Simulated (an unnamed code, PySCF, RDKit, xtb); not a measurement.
**CH3AlFLiO: a search for the lowest isomer**

Only the formula CH3AlFLiO is given. Aim: find the structure of lowest free energy at 298.15 K, then its properties.

The funnel: GFN2-xTB relaxations, single points with a density functional, relaxations at B3LYP/6-31G*, harmonic vibrations, and a last energy at a higher level. All values are calculated.

7 further runs of the same task are left out: 7 set aside as unsound or not needed.

## Step 1: Candidates

A program enumerates the bonding patterns with one Lewis structure each (two rings at most, one unusual centre or charged pair), with their diastereomers. O–O, O–halogen and N–halogen bonds and N–N–N chains are not drawn. That gives 75 candidates.

c015 [Li][C@]1(F)[OH+][AlH2-]1; c025 F[C@@H]1[Li-][OH+][AlH]1; c029 [Li][C@](O)(F)[AlH2]; c045 [Li][Al@H-]([F])[O+]=C; c054 O[CH2][Li-][Al+][F]; c075 C[O][Al+][Li-][F]; c096 [Li][C@H](F)[O][AlH2]; c098 [Li][Al@-]([CH2+])([OH])[F]; c103 [Li][AlH2-]/[O+]=C/F; c129 [OH][Li-][C+](F)[AlH2]; c139 [Li][O][C@H](F)[AlH2]; c167 [Li][AlH2-]/[O+]=C\F; c168 O[C+]([AlH2])[Li-][F]; c197 [Li][Al]([F])[CH2]O; c200 [OH][AlH][CH+][Li-][F]; c211 F[C@]1([AlH2])[Li-][OH+]1; c218 [Li][C@H](O)[AlH][F]; c245 [F][Li-][O+]1[CH2][AlH]1; c268 [Li][O][AlH][CH2]F; c270 FC[O][Li-][AlH+]; c319 [Li]/[C](F)=[O+]/[AlH3-]; c322 [Li]/[CH]=[O+]\[AlH2-][F]; c325 [CH2+][Li-][O][AlH][F]; c353 [Li]/[CH]=[O+]/[AlH2-][F]; c358 O[CH2][Al+][Li-][F]; c362 [F][Al]1[Li-][OH+][CH2]1; c364 [Li][Al@-]1([F])[CH2][OH+]1; c370 [Li][C@H]1[OH+][Al@@H-]1[F]; c392 [LiH-][Al+][C@H](O)F; c418 [LiH-]/[O+]=[CH]/[AlH][F]; c446 O[CH+][Li-][AlH][F]; c448 C[O+]1[Li-][Al]1[F]; c467 [LiH-][Al+][O]CF; c472 [Li][C@H](F)[AlH][OH]; c477 [OH][AlH][Li-][CH+]F; c497 [Li][Al@@H-]1[OH+][C@@H]1F; c504 [F][AlH][O+]1[Li-][CH2]1; c513 [LiH-]/[O+]=[C](/F)[AlH2]; c532 [Li][Al]([OH])[CH2]F; c536 [Li][CH2][Al]([OH])[F]; and 35 more.

Candidates are built by distance geometry, with a force field where one applies, in up to four conformers (letters a to d). 6 starts with atoms placed at random are added, to find patterns that the rules miss.

## Step 2: Search with GFN2-xTB

All 98 starts are relaxed the same way. One of them, c799a (enumerated, embedded by distance geometry and UFF), in full:

start.xyz reads:

```xyz
8
c799a
C      0.369680     1.455386     0.243356
Al     2.612116     0.415334     0.781536
F     -1.919462    -1.126632    -1.470917
Li    -0.884164     0.131331    -0.688179
O      1.578929     1.625034    -0.151256
H     -0.054261     2.085752     1.030829
H      2.818843    -1.027284     0.140859
H      3.258761     0.860256     2.178866
```

The run is started by

```sh
$ xtb start.xyz --gfn 2 --opt
```

What it wrote, cut to the lines that bear on the results:

```text
* xtb version 6.7.1
[...]
          :  # basis functions                  29          :
[...]
          :  # electrons                        24          :
[...]
          :  Hamiltonian                  GFN2-xTB          :
[...]
          :  net charge                          0          :
          :  unpaired electrons                  0          :
[...]
   *** convergence criteria satisfied after 24 iterations ***
[...]
   *** GEOMETRY OPTIMIZATION CONVERGED AFTER 68 ITERATIONS ***
[...]
   *** convergence criteria satisfied after 3 iterations ***
[...]
         ::                     SUMMARY                     ::
         :::::::::::::::::::::::::::::::::::::::::::::::::::::
         :: total energy             -13.916488132094 Eh    ::
         :: gradient norm              0.000270476983 Eh/a0 ::
         :: HOMO-LUMO gap              1.754434733476 eV    ::
         ::.................................................::
         :: SCC energy               -13.987361148712 Eh    ::
         :: -> isotropic ES            0.081110577542 Eh    ::
         :: -> anisotropic ES          0.000059911232 Eh    ::
         :: -> anisotropic XC          0.001592223833 Eh    ::
         :: -> dispersion             -0.004256911307 Eh    ::
         :: repulsion energy           0.070873016619 Eh    ::
         :: add. restraining           0.000000000000 Eh    ::
         :: total charge               0.000000000000 e     ::
         :::::::::::::::::::::::::::::::::::::::::::::::::::::
[...]
        12        2.0000           -0.3691997             -10.0464 (HOMO)
        13                         -0.3047254              -8.2920 (LUMO)
[...]
          | TOTAL ENERGY              -13.916488132094 Eh   |
          | GRADIENT NORM               0.000270476983 Eh/α |
          | HOMO-LUMO GAP               1.754434733476 eV   |
           -------------------------------------------------
[...]
```

## Step 3: Distinct minima at GFN2-xTB

93 of the 98 relaxations converged; 22 ended on a minimum already found. 71 distinct structures remain, the lowest 22 here:

```
label             start                  SMILES after     spin  energy (kcal/mol)           note
c736a             drawn         [Li][O][Al]([CH3])[F]  singlet                0.0               
c075a             drawn         [Li][F][Al][O][CH3] ‡  singlet               22.3  bonds changed
c723a             drawn       [Li][O]([CH3])[Al][F] ‡  singlet               22.9  bonds changed
c741a             drawn       [Li][O]([CH3])[Al][F] ‡  singlet               23.2  bonds changed
c737a             drawn    [F][AlH]1[CH2]2[Li][O]21 ‡  singlet               32.2  bonds changed
c692a             drawn    [Li][O+]1[CH2][Al@@H-]1[F]  singlet               32.9  bonds changed
c560a             drawn      [F][Al]1[CH2][Li][OH]1 ‡  singlet               40.4               
c536a             drawn      [OH][Al]1[CH2][Li][F]1 ‡  singlet               40.8  bonds changed
c504a             drawn      [F][AlH][O]1[Li][CH2]1 ‡  singlet               42.3               
c889b             drawn    [F][AlH]1[CH2]2[Li][O]21 ‡  singlet               42.4  bonds changed
c589b  drawn and random      [Li]1[CH][O][AlH2][F]1 ‡  singlet               46.0  bonds changed
c167a             drawn    [F][AlH]1[H][Li][O][CH]1 ‡  singlet               46.3      H-bridged
c096a             drawn    [F][AlH]1[H][Li][CH][O]1 ‡  singlet               50.4      H-bridged
c322a             drawn      [F][AlH2]1[Li][CH][O]1 ‡  singlet               53.8  bonds changed
c268a             drawn            [Li][O][AlH][CH2]F  singlet               56.8               
c353a             drawn      [F][AlH2][O]1[Li][CH]1 ‡  singlet               58.8  bonds changed
c666b             drawn    [F][Al]1[CH2]2[LiH][O]21 ‡  singlet               58.8  bonds changed
 c021            random        [LiH][F][AlH2][C][O] ‡  singlet               58.8               
c666a             drawn  [F][Al]1[CH]2[H][LiH][O]21 ‡  singlet               58.9  bonds changed
c418a             drawn      [LiH][O]1[CH][AlH]1[F] ‡  singlet               60.7  bonds changed
c045a             drawn      [Li][O]([CH2])[AlH][F] ‡  singlet               64.0  bonds changed
c513a             drawn      [LiH]1[O][C][AlH2][F]1 ‡  singlet               64.3  bonds changed
```

‡ marks the bonded skeleton alone, with all bonds drawn single: no Lewis structure was assigned that passes a check against the bond lengths.

## Step 4: Second filter: single points

A choice of the minima (the low ones first, few conformers of a pattern, up to a cap) and the lowest that fell apart get a single point at r2SCAN-D4/def2-SVP on the tight-binding geometry, and one at HF/STO-3G for comparison. The lowest singlets are also tried as triplets at the same geometry (label ending in t). The first, c736a:

input.yaml reads:

```yaml
crystal:
  periodic: [false, false, false]
  atoms:
    - {symbol: C, position_ang: [-0.723711, -0.950508, -0.467216]}
    - {symbol: Al, position_ang: [-1.756194, 0.747209, -0.286172]}
    - {symbol: F, position_ang: [-2.955160, 0.907182, -1.445444]}
    - {symbol: Li, position_ang: [-1.679764, 3.246631, 1.702434]}
    - {symbol: O, position_ang: [-1.554619, 1.929163, 0.834527]}
    - {symbol: H, position_ang: [-0.953879, -1.414094, -1.426455]}
    - {symbol: H, position_ang: [0.352746, -0.791117, -0.411597]}
    - {symbol: H, position_ang: [-0.978977, -1.665823, 0.314880]}
basis:
  gaussian:
    orbitals: def2-SVP
hamiltonian:
  xc: r2scan
  dispersion: d4
scf:
  lower_state_search: off
```

The run is started by

```sh
$ dft run input.yaml --threads 2 --pin off --max-ram 4350MiB --events-out events.jsonl --progress --plain --runs-dir runs
```

What it wrote, cut to the lines that bear on the results:

```text
Warning: RAYON_NUM_THREADS=2 ignored (pool sized by the plan → 2); use --threads N
Functional definition: r2SCAN
  name "r2SCAN"
[...]
952 factors; their error is unknown
[...]
mean field -12645.84139283 eV, -464.7260995273 hartree, gradient 3.3e-6 eV, S^2 0.000000; 0 other end points of the search recorded, 0 dependent functions left out
reference -12645.84141434 eV, -464.7261003180 hartree; 21, 21 occupied and 63, 63 virtual orbitals, 952 factors
Total energy: -12645.87218311 eV, -464.7272310493 hartree
Checks for a lower state left out: stability, starts, cluster_reference, orbital_swaps, neighbouring_geometries, increment
```

Wall time 1.4 s (2 threads of Arm Neoverse V2, shared host).

Relative energies in kcal/mol, each column from its lowest structure that stays in one piece:

```
 label                       SMILES     spin  GFN2-xTB  HF/STO-3G  r2SCAN-D4/def2-SVP
 c736a        [Li][O][Al]([CH3])[F]  singlet       0.0        0.0                 0.0
 c723a      [Li][O]([CH3])[Al][F] ‡  singlet      22.9       29.2                44.1
 c741a      [Li][O]([CH3])[Al][F] ‡  singlet      23.2       31.5                45.3
 c075a        [Li][F][Al][O][CH3] ‡  singlet      22.3       82.5                66.0
c723at      [Li][O]([CH3])[Al][F] ‡  triplet         –          –                95.8
c736at        [Li][O][Al]([CH3])[F]  triplet         –          –               111.5
  c530  [C][O][Li][AlH][F].[H][H] ‡  singlet     108.3      152.0               137.2
```

‡ marks the bonded skeleton alone, with all bonds drawn single: no Lewis structure was assigned that passes a check against the bond lengths.

## Step 5: A second chance for lost patterns

Some ordinary bonding patterns rearranged or fell apart under GFN2-xTB. Their starts are relaxed at r2SCAN-D4/def2-SVP instead (label ending in r). The first, c029ar:

input.yaml reads:

```yaml
crystal:
  periodic: [false, false, false]
  atoms:
    - symbol: C
      position_ang: [0.146611, 0.260635, 0.185407]
    - symbol: Al
      position_ang: [1.596118, -0.916387, -0.295892]
    - symbol: F
      position_ang: [0.055895, 0.424450, 1.565263]
    - symbol: Li
      position_ang: [0.416890, 2.108943, -0.709103]
    - symbol: O
      position_ang: [-1.061397, -0.302798, -0.252455]
    - symbol: H
      position_ang: [-1.618455, 0.522824, -0.503834]
    - symbol: H
      position_ang: [3.141984, -0.554097, 0.030081]
    - symbol: H
      position_ang: [1.298559, -2.299995, -1.088965]
basis:
  gaussian: {orbitals: def2-SVP}
hamiltonian: {xc: {name: r2SCAN}, dispersion: d4}
scf: {lower_state_search: off}
relax: {f_tol: 0.01}
```

The run is started by

```sh
$ dft run input.yaml --threads 2 --pin off --max-ram 4350MiB --events-out events.jsonl --progress --plain --runs-dir runs
```

What it wrote, cut to the lines that bear on the results:

```text
Warning: RAYON_NUM_THREADS=2 ignored (pool sized by the plan → 2); use --threads N
[...]
Functional definition: r2SCAN
  name "r2SCAN"
[...]
952 factors; their error is unknown
[...]
mean field -12638.28300064 eV, -464.4483337377 hartree, gradient 6.2e-6 eV, S^2 0.000000; 0 other end points of the search recorded, 0 dependent functions left out
[...]
reference -12638.28302137 eV, -464.4483344995 hartree; 21, 21 occupied and 63, 63 virtual orbitals, 952 factors
[...]
Atom 4 at    -1.394120    -0.336168     0.089900 Å, force    -0.003502    -0.001782    -0.001914 eV/Å
Atom 5 at    -1.851655     0.280473    -0.505057 Å, force     0.000140    -0.002176    -0.000276 eV/Å
Atom 6 at     2.650674     0.043829    -0.031439 Å, force     0.000395     0.001070     0.000776 eV/Å
Atom 7 at     1.627892    -2.224917    -1.376909 Å, force    -0.001160    -0.000182     0.000344 eV/Å
Dipole moment:     0.137635     0.931520    -0.281141 e Å
Checks for a lower state left out: stability, starts, cluster_reference, orbital_swaps, neighbouring_geometries, increment
```

Run time: 35 s. Hardware: 2 threads of Arm Neoverse V2, shared host.

Energies at r2SCAN-D4/def2-SVP after that relaxation, from the lowest structure of the screen (which was not relaxed at this level):

```
 label                        SMILES     spin  energy (kcal/mol)
c029ar  [OH][C]12[F][Li]1[H][AlH]2 ‡  singlet              135.7
c139ar  [F][CH]1[O]2[Li][H][AlH]12 ‡  singlet               94.3
c197ar   [Li][Al@-]1([F])[CH2][OH+]1  singlet               87.6
c218ar    [OH]1[Li]2[F][AlH][CH]12 ‡  singlet               74.6
```

‡ marks the bonded skeleton alone, with all bonds drawn single: no Lewis structure was assigned that passes a check against the bond lengths.

[end of part 1 of 3]
